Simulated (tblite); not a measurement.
# CH4OSeSn (SMILES [Se]=C[O][SnH3]) at IPEA1-xTB

What is the energy change on altering one bond length of CH4OSeSn at IPEA1-xTB? The job is set up through a Python script.

The calculation is run with tblite 0.8.0.

8 further runs of the same task are left out: 8 set aside as unsound or not needed.

### 1 The system as given

CH4OSeSn has 8 atoms, charge 0, and is taken as a singlet. SMILES: `[Se]=C[O][SnH3]`. Geometry: a rough force-field guess. This is one conformer, not always the lowest.

Bond lengths: Se1–C2 1.954 Å, C2–O3 1.383 Å, O3–Sn4 2.059 Å, C2–H5 1.098 Å, Sn4–H6 1.681 Å, Sn4–H7 1.753 Å, Sn4–H8 1.755 Å. Angles: Se1–C2–O3 107.3°, C2–O3–Sn4 118.5°, Se1–C2–H5 131.0°, O3–C2–H5 121.6°, O3–Sn4–H6 111.1°, O3–Sn4–H7 107.3°, O3–Sn4–H8 107.1°, H6–Sn4–H7 111.7°, H6–Sn4–H8 110.8°, H7–Sn4–H8 108.5°.

### 2 The charge distribution at IPEA1-xTB

The input, calc.py:

```python
import json
import numpy as np
from tblite.interface import Calculator
from tblite.interface import symbols_to_numbers

geometry = """
Se    -1.802200     2.878700    -0.014300
C     -0.515500     1.475100    -0.453400
O     -0.739400     0.424300     0.416700
Sn     0.511400    -1.209300     0.327000
H      0.261900     1.426200    -1.227700
H      2.112600    -0.760200     0.574700
H      0.282600    -1.956100    -1.242400
H     -0.019300    -2.335800     1.563500
"""
lines = [l.split() for l in geometry.strip().splitlines()]
symbols = [l[0] for l in lines]
numbers = np.array(symbols_to_numbers(symbols))
positions = np.array([l[1:4] for l in lines], float) / 0.529177210903

calc = Calculator("IPEA1-xTB", numbers, positions, charge=0, uhf=0)
calc.add("bond-orders")
calc.add("molecular-multipoles")
res = calc.singlepoint()

thr = 0.2
print(f"Total energy: {res.get('energy') * 627.5095:.8f} kcal/mol")
eps = np.atleast_2d(res.get("orbital-energies")) * 27.211386
occ = np.atleast_2d(res.get("orbital-occupations"))
filled = occ.sum(axis=0) if eps.shape[0] == 1 else occ[0]
homo = np.nonzero(filled > 0.5)[0].max()
print("  MO   occupation   energy/eV")
for i in range(max(0, homo - 4), min(eps.shape[1], homo + 5)):
    print(f"{i + 1:4d} {filled[i]:10.4f} {eps[0, i]:12.4f}")
mu = res.get("dipole") * 2.541746
print(f"|mu|: {np.linalg.norm(mu):.4f} D, components " + " ".join(f"{c:.4f}" for c in mu))
q = res.get("charges")
print("atom     charge    atomic energy/Eh")
for i, (s, e) in enumerate(zip(symbols, res.get("energies"))):
    print(f"{s:<2}{i + 1:<3} {q[i]:9.4f} {e:14.6f}")
bo = res.get("bond-orders")
bo = bo[..., 0] if bo.ndim == 3 else bo
print("Bond orders above {}:".format(thr))
for i in range(len(symbols)):
    for k in range(i):
        if bo[i, k] > thr:
            print(f"  {symbols[k]}{k + 1}-{symbols[i]}{i + 1}  {bo[i, k]:.3f}")
print("traceless quadrupole (xx xy yy xz yz zz, e bohr^2):", np.round(res.get("quadrupole"), 4))
out = {k: np.asarray(res.get(k)).tolist() for k in ("energy", "gradient", "charges", "dipole", "orbital-energies", "orbital-occupations", "bond-orders", "energies", "quadrupole")}
out.update(symbols=symbols, positions=(positions * 0.529177210903).tolist())
json.dump(out, open("results.json", "w"))
```

Launch:

```sh
$ python calc.py
```

Log:

```text
------------------------------------------------------------
  cycle        total energy    energy error   density error
------------------------------------------------------------
      1     -14.98531144834  -1.5041595E+01   3.4672259E-01
      2     -14.80619331062   1.7911814E-01   4.3630427E-01
      3     -15.24306947393  -4.3687616E-01   1.4208904E-01
      4     -15.22378448558   1.9284988E-02   1.1831267E-01
      5     -15.25339245011  -2.9607965E-02   4.4298807E-02
      6     -15.25900839683  -5.6159467E-03   7.6691527E-03
      7     -15.25914711397  -1.3871714E-04   6.7378557E-04
      8     -15.25914812821  -1.0142370E-06   1.8308563E-04
      9     -15.25914815665  -2.8439404E-08   2.5442729E-05
     10     -15.25914815891  -2.2644961E-09   1.3593007E-05
------------------------------------------------------------

 total:                                   0.004 sec
Total energy: -9575.26043162 kcal/mol
  MO   occupation   energy/eV
   8     2.0000     -14.0305
   9     2.0000     -13.8801
  10     2.0000     -12.7782
  11     2.0000     -10.9192
  12     2.0000     -10.4468
  13     0.0000      -8.2985
  14     0.0000      -7.1870
  15     0.0000      -5.5825
  16     0.0000      -5.2601
|mu|: 5.6619 D, components 4.1885 -3.6278 -1.1631
atom     charge    atomic energy/Eh
Se1     -0.2087      -3.569934
C 2      0.1146      -2.373954
O 3     -0.2379      -4.648137
Sn4      0.1261      -2.623305
H 5      0.0951      -0.525616
H 6      0.0450      -0.508921
H 7      0.0275      -0.507322
H 8      0.0383      -0.501959
Bond orders above 0.2:
  Se1-C2  1.574
  Se1-O3  0.268
  C2-O3  1.358
  O3-Sn4  0.859
  C2-H5  0.964
  Sn4-H6  0.835
  Sn4-H7  0.830
  Sn4-H8  0.815
traceless quadrupole (xx xy yy xz yz zz, e bohr^2): [ 0.252  13.0315 -4.6115  1.5418 -1.9205  4.3595]
```

Run time: 0.12 s. Hardware: 1 thread of Arm Neoverse V2, shared host.

Atomic charges (e):

```
atom  Mulliken
 Se1    -0.209
  C2    +0.115
  O3    -0.238
 Sn4    +0.126
  H5    +0.095
  H6    +0.045
  H7    +0.027
  H8    +0.038
```

### 3 The distorted shape at the same level

The input, job.py:

```python
import json
import numpy as np
from tblite.interface import Calculator

symbols = ["Se", "C", "O", "Sn", "H", "H", "H", "H"]
numbers = np.array([34, 6, 8, 50, 1, 1, 1, 1])
positions = np.array([
    [-2.059594, 3.159479, 0.073539],
    [-0.515500, 1.475100, -0.453400],
    [-0.739400, 0.424300, 0.416700],
    [0.511400, -1.209300, 0.327000],
    [0.261900, 1.426200, -1.227700],
    [2.112600, -0.760200, 0.574700],
    [0.282600, -1.956100, -1.242400],
    [-0.019300, -2.335800, 1.563500],
]) / 0.529177210903

tb = Calculator("IPEA1-xTB", numbers, positions, charge=0, uhf=0)
tb.add("bond-orders")
tb.add("molecular-multipoles")
sp = tb.singlepoint()

thr = 0.3
print(f"Energy: {sp.get('energy'):.8f} Eh")
eps = np.atleast_2d(sp.get("orbital-energies")) * 27.211386
occ = np.atleast_2d(sp.get("orbital-occupations"))
filled = occ.sum(axis=0) if eps.shape[0] == 1 else occ[0]
homo = np.nonzero(filled > 0.5)[0].max()
print("  MO   occupation   energy/eV")
for i in range(max(0, homo - 4), min(eps.shape[1], homo + 5)):
    print(f"{i + 1:4d} {filled[i]:10.4f} {eps[0, i]:12.4f}")
mu = sp.get("dipole") * 2.541746
print(f"Dipole moment: {np.linalg.norm(mu):.4f} D, components " + " ".join(f"{c:.4f}" for c in mu))
q = sp.get("charges")
print("atom     charge    atomic energy/Eh")
for i, (s, e) in enumerate(zip(symbols, sp.get("energies"))):
    print(f"{s:<2}{i + 1:<3} {q[i]:9.4f} {e:14.6f}")
bo = sp.get("bond-orders")
bo = bo[..., 0] if bo.ndim == 3 else bo
print("Wiberg-Mayer bond orders above {}:".format(thr))
for i in range(len(symbols)):
    for k in range(i):
        if bo[i, k] > thr:
            print(f"  {symbols[k]}{k + 1}-{symbols[i]}{i + 1}  {bo[i, k]:.3f}")
print("traceless quadrupole (xx xy yy xz yz zz, e bohr^2):", np.round(sp.get("quadrupole"), 4))
out = {k: np.asarray(sp.get(k)).tolist() for k in ("energy", "gradient", "charges", "dipole", "orbital-energies", "orbital-occupations", "bond-orders", "energies", "quadrupole")}
out.update(symbols=symbols, positions=(positions * 0.529177210903).tolist())
json.dump(out, open("results.json", "w"))
```

Launch:

```sh
$ python job.py
```

Log:

```text
------------------------------------------------------------
  cycle        total energy    energy error   density error
------------------------------------------------------------
      1     -14.82817165532  -1.4877542E+01   3.6739474E-01
      2     -13.86113608818   9.6703557E-01   7.1614093E-01
      3     -15.13945647097  -1.2783204E+00   1.6269808E-01
      4     -15.13618702841   3.2694426E-03   1.3018065E-01
      5     -15.14043216972  -4.2451413E-03   1.2134255E-01
      6     -15.17695522160  -3.6523052E-02   1.0575881E-02
      7     -15.17723399656  -2.7877496E-04   4.8033640E-03
      8     -15.17727344877  -3.9452202E-05   9.1769788E-04
      9     -15.17727461981  -1.1710474E-06   6.8319567E-04
     10     -15.17727572377  -1.1039560E-06   6.9173002E-05
     11     -15.17727573620  -1.2433803E-08   1.1098254E-05
------------------------------------------------------------

 total:                                   0.004 sec
Energy: -15.17727574 Eh
  MO   occupation   energy/eV
   8     2.0000     -14.1772
   9     2.0000     -14.0222
  10     2.0000     -12.5049
  11     2.0000     -10.3275
  12     2.0000     -10.1651
  13     0.0000      -8.9002
  14     0.0000      -7.9311
  15     0.0000      -6.9996
  16     0.0000      -5.4205
Dipole moment: 7.0235 D, components 4.8999 -4.9177 -1.0666
atom     charge    atomic energy/Eh
Se1     -0.2650      -3.546247
C 2      0.1138      -2.325679
O 3     -0.2103      -4.651402
Sn4      0.1359      -2.618596
H 5      0.0998      -0.524937
H 6      0.0501      -0.506452
H 7      0.0327      -0.504841
H 8      0.0429      -0.499122
Wiberg-Mayer bond orders above 0.3:
  Se1-C2  1.206
  C2-O3  1.538
  O3-Sn4  0.832
  C2-H5  0.965
  Sn4-H6  0.834
  Sn4-H7  0.829
  Sn4-H8  0.810
traceless quadrupole (xx xy yy xz yz zz, e bohr^2): [ 0.4766 15.8611 -5.9941  0.7912 -2.3858  5.5175]
```

Wall time 0.12 s (1 thread of Arm Neoverse V2, shared host).

Atomic charges (e):

| atom | Mulliken |
| --- | --- |
| Se1 | -0.265 |
| C2 | +0.114 |
| O3 | -0.210 |
| Sn4 | +0.136 |
| H5 | +0.100 |
| H6 | +0.050 |
| H7 | +0.033 |
| H8 | +0.043 |

### 4 Summary of results

At IPEA1-xTB:

| quantity | value |
| --- | --- |
| first shape: total energy | -15.25915 Eh |
| first shape: dipole moment | 5.66 D |
| first shape: HOMO energy | -10.45 eV |
| first shape: LUMO energy | -8.30 eV |
| first shape: HOMO–LUMO gap | 2.15 eV |
| first shape: largest force on an atom | 5.708 eV/Å |
| distorted shape: total energy | -15.17728 Eh |
| distorted shape: dipole moment | 7.02 D |
| distorted shape: HOMO energy | -10.17 eV |
| distorted shape: LUMO energy | -8.90 eV |
| distorted shape: HOMO–LUMO gap | 1.26 eV |
| distorted shape: largest force on an atom | 7.281 eV/Å |
| energy change with the Se1–C2 bond stretched from 1.954 to 2.345 Å | 2.228 eV |

In words: With the Se1–C2 bond stretched from 1.954 to 2.345 Å the energy rises by 2.23 eV (51 kcal/mol). The first shape isn't relaxed at this level, so the change isn't measured from a minimum. The largest force (first shape) is 5.71 eV/Å: the shape isn't a stationary point for this species at this level. Mulliken charges (distorted shape) run from -0.27 on Se1 to +0.14 on Sn4.
